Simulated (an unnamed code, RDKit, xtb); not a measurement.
# C3H11BrSi2: which of the isomers drawn lies lowest?, part 2 of 2

Which of a sample of isomers of C3H11BrSi2 is the most stable in the gas at 298.15 K, and what are its properties? The sample is small against all isomers, and the most stable one of this formula need not be in it.

xtb, the unnamed code and PySCF; isolated molecules. The steps go on from the part before.

**9. The final energy**

Each finalist gets a single point at CCSD(T)/def2-SVP + MP2/def2-TZVPP - MP2/def2-SVP.

c474b, CCSD(T)/def2-SVP:

input.yaml reads:

```yaml
basis:
  gaussian:
    orbitals: def2-SVP
crystal:
  periodic: [false, false, false]
  atoms:
    - {symbol: C, position_ang: [2.093352, 2.513299, -0.234727]}
    - {symbol: C, position_ang: [0.603986, 2.195310, -0.151961]}
    - {symbol: C, position_ang: [-1.777022, 1.006411, 1.469542]}
    - {symbol: Br, position_ang: [0.057214, 4.437145, 3.015876]}
    - {symbol: Si, position_ang: [0.092590, 1.187071, 1.360766]}
    - {symbol: Si, position_ang: [0.833180, 2.336053, 3.268290]}
    - {symbol: H, position_ang: [2.416922, 3.141970, 0.610575]}
    - {symbol: H, position_ang: [2.709318, 1.599913, -0.219577]}
    - {symbol: H, position_ang: [2.341130, 3.061258, -1.157222]}
    - {symbol: H, position_ang: [0.011933, 3.126813, -0.131049]}
    - {symbol: H, position_ang: [0.269885, 1.640821, -1.046843]}
    - {symbol: H, position_ang: [0.753650, -0.160361, 1.335542]}
    - {symbol: H, position_ang: [-2.244004, 1.995549, 1.596455]}
    - {symbol: H, position_ang: [-2.179409, 0.550628, 0.551153]}
    - {symbol: H, position_ang: [-2.070508, 0.375800, 2.322256]}
    - {symbol: H, position_ang: [0.273422, 1.813807, 4.551841]}
    - {symbol: H, position_ang: [2.317118, 2.430991, 3.413402]}
correlation:
  method: ccsd_t
  frozen_orbitals: {C: 1, Si: 5, H: 0, Br: 9}
```

Launch:

```sh
$ dft run input.yaml --threads 4 --pin off --max-ram 7830MiB --events-out events.jsonl --progress --plain --runs-dir runs
```

What it wrote (excerpt; [...] marks lines left out):

```text
Warning: RAYON_NUM_THREADS=4 ignored (pool sized by the plan → 4); use --threads N
Functional definition: HF
  name "HF"
[...]
1655 factors; integrals over basis functions are off by at most 1.4e-3 eV
[...]
mean field -88975.02993329 eV, -3269.7720406071 hartree, gradient 3.8e-6 eV, S^2 0.000000; 0 other end points of the search recorded, 0 dependent functions left out
22 core orbitals not correlated: weight in the atoms' cores, before any rotation towards them, 1.000 or more for the frozen orbitals, at most 0.000 for the correlated occupied ones
reference -88975.02993329 eV, -3269.7720406071 hartree; 24, 24 occupied and 119, 119 virtual orbitals, 1655 factors
second order -23.56408692 eV of doubles, -0.00000000 eV of singles
cycle   1  -24.96697431 eV  change    -1.4e0 eV  update   1.0e-1
[...]
cycle   8  -25.71640991 eV  change   -2.2e-5 eV  update   2.8e-5
perturbative correction -0.71307719 eV, -0.0262051032 hartree
Total energy: -89001.45942039 eV, -3270.7433063433 hartree
```

Run time: 50 s. Hardware: 4 threads of Arm Neoverse V1, shared host; peak memory 1.7 GiB.

**10. c474b at MP2/def2-TZVPP**

Changes to input.yaml since step 9:

```diff
@@ -1,4 +1 @@
-basis:
-  gaussian:
-    orbitals: def2-SVP
 crystal:
@@ -23,4 +20,7 @@
     - {symbol: H, position_ang: [2.317118, 2.430991, 3.413402]}
+basis:
+  gaussian:
+    orbitals: def2-TZVPP
 correlation:
-  method: ccsd_t
+  method: mp2
   frozen_orbitals: {C: 1, Si: 5, H: 0, Br: 9}
```

Launch:

```sh
$ dft run input.yaml --threads 4 --pin off --max-ram 7830MiB --events-out events.jsonl --progress --plain --runs-dir runs
```

What it wrote:

```text
Warning: RAYON_NUM_THREADS=4 ignored (pool sized by the plan → 4); use --threads N
[... 2 set-up lines as earlier in the session ...]
  exchange = exact_x
  correlation = 0
2203 factors; integrals over basis functions are off by at most 1.1e-3 eV
mean field evaluation 1: about -88987.9676 eV, gradient 3.8e1 eV
mean field evaluation 2: about -88988.2872 eV, gradient 3.8e1 eV
mean field evaluation 4: about -88992.6599 eV, gradient 4.1e0 eV
mean field evaluation 8: about -88992.7338 eV, gradient 2.3e-1 eV
mean field evaluation 16: about -88992.7340 eV, gradient 1.1e-6 eV
mean field -88992.73400937 eV, -3270.4226534026 hartree, gradient 1.1e-6 eV, S^2 0.000000; 0 other end points of the search recorded, 0 dependent functions left out
22 core orbitals not correlated: weight in the atoms' cores, before any rotation towards them, 1.000 or more for the frozen orbitals, at most 0.000 for the correlated occupied ones
reference -88992.73400937 eV, -3270.4226534026 hartree; 24, 24 occupied and 333, 333 virtual orbitals, 2203 factors
second order -28.80586466 eV of doubles, -0.00000000 eV of singles
Total energy: -89021.53987402 eV, -3271.4812494034 hartree
```

Run time: 14 s. Hardware: 4 threads of Arm Neoverse V1, shared host; peak memory 1.5 GiB.

**11. c188b at CCSD(T)/def2-SVP**

input.yaml reads:

```yaml
crystal:
  periodic: [false, false, false]
  atoms:
    - {symbol: C, position_ang: [-0.630652, -0.788640, 1.043105]}
    - {symbol: C, position_ang: [-0.065588, 0.369083, 1.860676]}
    - {symbol: C, position_ang: [-0.971618, 1.600415, 1.830014]}
    - {symbol: Br, position_ang: [3.051528, -0.915609, 1.542931]}
    - {symbol: Si, position_ang: [1.679187, 0.851261, 1.307784]}
    - {symbol: Si, position_ang: [1.797250, 1.455817, -0.955656]}
    - {symbol: H, position_ang: [-1.620746, -1.089888, 1.422937]}
    - {symbol: H, position_ang: [0.025703, -1.671360, 1.075846]}
    - {symbol: H, position_ang: [-0.758771, -0.507753, -0.015677]}
    - {symbol: H, position_ang: [0.051518, 0.040101, 2.909858]}
    - {symbol: H, position_ang: [-1.101161, 1.982257, 0.803450]}
    - {symbol: H, position_ang: [-0.577800, 2.424858, 2.445094]}
    - {symbol: H, position_ang: [-1.976172, 1.354093, 2.211695]}
    - {symbol: H, position_ang: [2.215575, 1.935911, 2.185585]}
    - {symbol: H, position_ang: [0.893458, 2.613017, -1.249013]}
    - {symbol: H, position_ang: [3.199391, 1.838497, -1.300295]}
    - {symbol: H, position_ang: [1.382229, 0.296599, -1.802913]}
basis:
  gaussian:
    orbitals: def2-SVP
correlation:
  method: ccsd_t
  frozen_orbitals: {C: 1, Si: 5, H: 0, Br: 9}
```

Launch:

```sh
$ dft run input.yaml --threads 4 --pin off --max-ram 7830MiB --events-out events.jsonl --progress --plain --runs-dir runs
```

What it wrote (excerpt; [...] marks lines left out):

```text
Warning: RAYON_NUM_THREADS=4 ignored (pool sized by the plan → 4); use --threads N
[... 2 set-up lines as earlier in the session ...]
[...]
1648 factors; integrals over basis functions are off by at most 1.3e-3 eV
[...]
mean field -88974.68677255 eV, -3269.7594296824 hartree, gradient 3.4e-6 eV, S^2 0.000000; 0 other end points of the search recorded, 0 dependent functions left out
22 core orbitals not correlated: weight in the atoms' cores, before any rotation towards them, 1.000 or more for the frozen orbitals, at most 0.000 for the correlated occupied ones
reference -88974.68677255 eV, -3269.7594296824 hartree; 24, 24 occupied and 119, 119 virtual orbitals, 1648 factors
second order -23.64414086 eV of doubles, -0.00000000 eV of singles
cycle   1  -25.02172852 eV  change    -1.4e0 eV  update   1.0e-1
[...]
cycle   8  -25.80041088 eV  change   -1.6e-5 eV  update   2.5e-5
perturbative correction -0.72724335 eV, -0.0267257001 hartree
Total energy: -89001.21442677 eV, -3270.7343029941 hartree
```

Wall time 50 s (4 threads of Arm Neoverse V1, shared host); peak memory 1.7 GiB.

**12. The ranking**

Energies in kcal/mol from c474b; G adds the thermal terms to the CCSD(T)/def2-SVP + MP2/def2-TZVPP - MP2/def2-SVP energy. The columns left of the relaxed level are at the tight-binding geometries.

```csv
label,SMILES,spin,GFN2-xTB,HF/STO-3G,r2SCAN-D4/def2-SVP,PBE0-D3(BJ)/def2-SVP,HF/def2-SVP,MP2/def2-SVP,CCSD(T)/def2-SVP + MP2/def2-TZVPP - MP2/def2-SVP,G,share at equilibrium,T1
c474b,CC[Si@H](C)[SiH2]Br,singlet,0.0,0.0,0.0,0.0,0.0,0.0,0.0,0.0,100.0 %,0.008
c746b,CCC[Si@H]([SiH3])Br,singlet,-4.3,7.8,7.6,7.7,5.9,6.4,7.7,6.9,< 0.1 %,0.008
c188b,CC(C)[Si@H]([SiH3])Br,singlet,-4.7,9.7,7.7,7.5,7.9,6.1,7.8,7.3,< 0.1 %,0.009
```

Lowest found: c474b, `CC[Si@H](C)[SiH2]Br`, a singlet. Bond lengths: C1–C2 1.525 Å, C2–Si5 1.888 Å, C3–Si5 1.881 Å, Br4–Si6 2.254 Å, Si5–Si6 2.347 Å, C1–H7 1.102 Å, C1–H8 1.102 Å, C1–H9 1.101 Å, C2–H10 1.104 Å, C2–H11 1.104 Å, Si5–H12 1.501 Å, C3–H13 1.101 Å, C3–H14 1.101 Å, C3–H15 1.100 Å, Si6–H16 1.495 Å, Si6–H17 1.494 Å. Some angles: C1–C2–Si5 114.8°, C2–Si5–C3 111.5°, C2–Si5–Si6 107.7°, C3–Si5–Si6 108.3°, Br4–Si6–Si5 104.9°, C1–C2–H10 110.4°, C1–C2–H11 110.9°, Si5–C2–H10 106.9°, Si5–C2–H11 107.4°, C2–C1–H7 111.3°.

```xyz
17

C     2.0934    2.5133   -0.2347
C     0.6040    2.1953   -0.1520
C    -1.7770    1.0064    1.4695
Br    0.0572    4.4371    3.0159
Si    0.0926    1.1871    1.3608
Si    0.8332    2.3361    3.2683
H     2.4169    3.1420    0.6106
H     2.7093    1.5999   -0.2196
H     2.3411    3.0613   -1.1572
H     0.0119    3.1268   -0.1310
H     0.2699    1.6408   -1.0468
H     0.7537   -0.1604    1.3355
H    -2.2440    1.9955    1.5965
H    -2.1794    0.5506    0.5512
H    -2.0705    0.3758    2.3223
H     0.2734    1.8138    4.5518
H     2.3171    2.4310    3.4134
```

**13. Results**

The summary covers parts 1 to 2.

```
                                 quantity                                                                     value
                   lowest structure found                                              CC[Si@H](C)[SiH2]Br, singlet
                            next finalist                    CCC[Si@H]([SiH3])Br, singlet, 6.9 kcal/mol higher in G
share at equilibrium, among the finalists                                                                   100.0 %
                                   funnel  27 starts, 27 minima at GFN2-xTB, 10 screening runs, 4 relaxed, 3 ranked
```

What this shows: `CC[Si@H](C)[SiH2]Br` comes out lowest. Among the finalists first place is clear (6.9 kcal/mol); structures outside the list aren't covered. HF/STO-3G, r2SCAN-D4/def2-SVP, PBE0-D3(BJ)/def2-SVP, HF/def2-SVP and MP2/def2-SVP already put its bonding pattern lowest among the structures in one piece; GFN2-xTB favours the singlet [SiH3]CCC[SiH2]Br (c281d, not a finalist). 7 minima inside the window were never screened. Lowest found is not proven lowest: the search is finite, and each finalist counts with one conformer. Only 7 drawn patterns were tried, so whole families of isomers are missing, and the result ranks this sample alone. The lowest isomer need not be the one that is made and kept in a bottle, which depends on barriers.
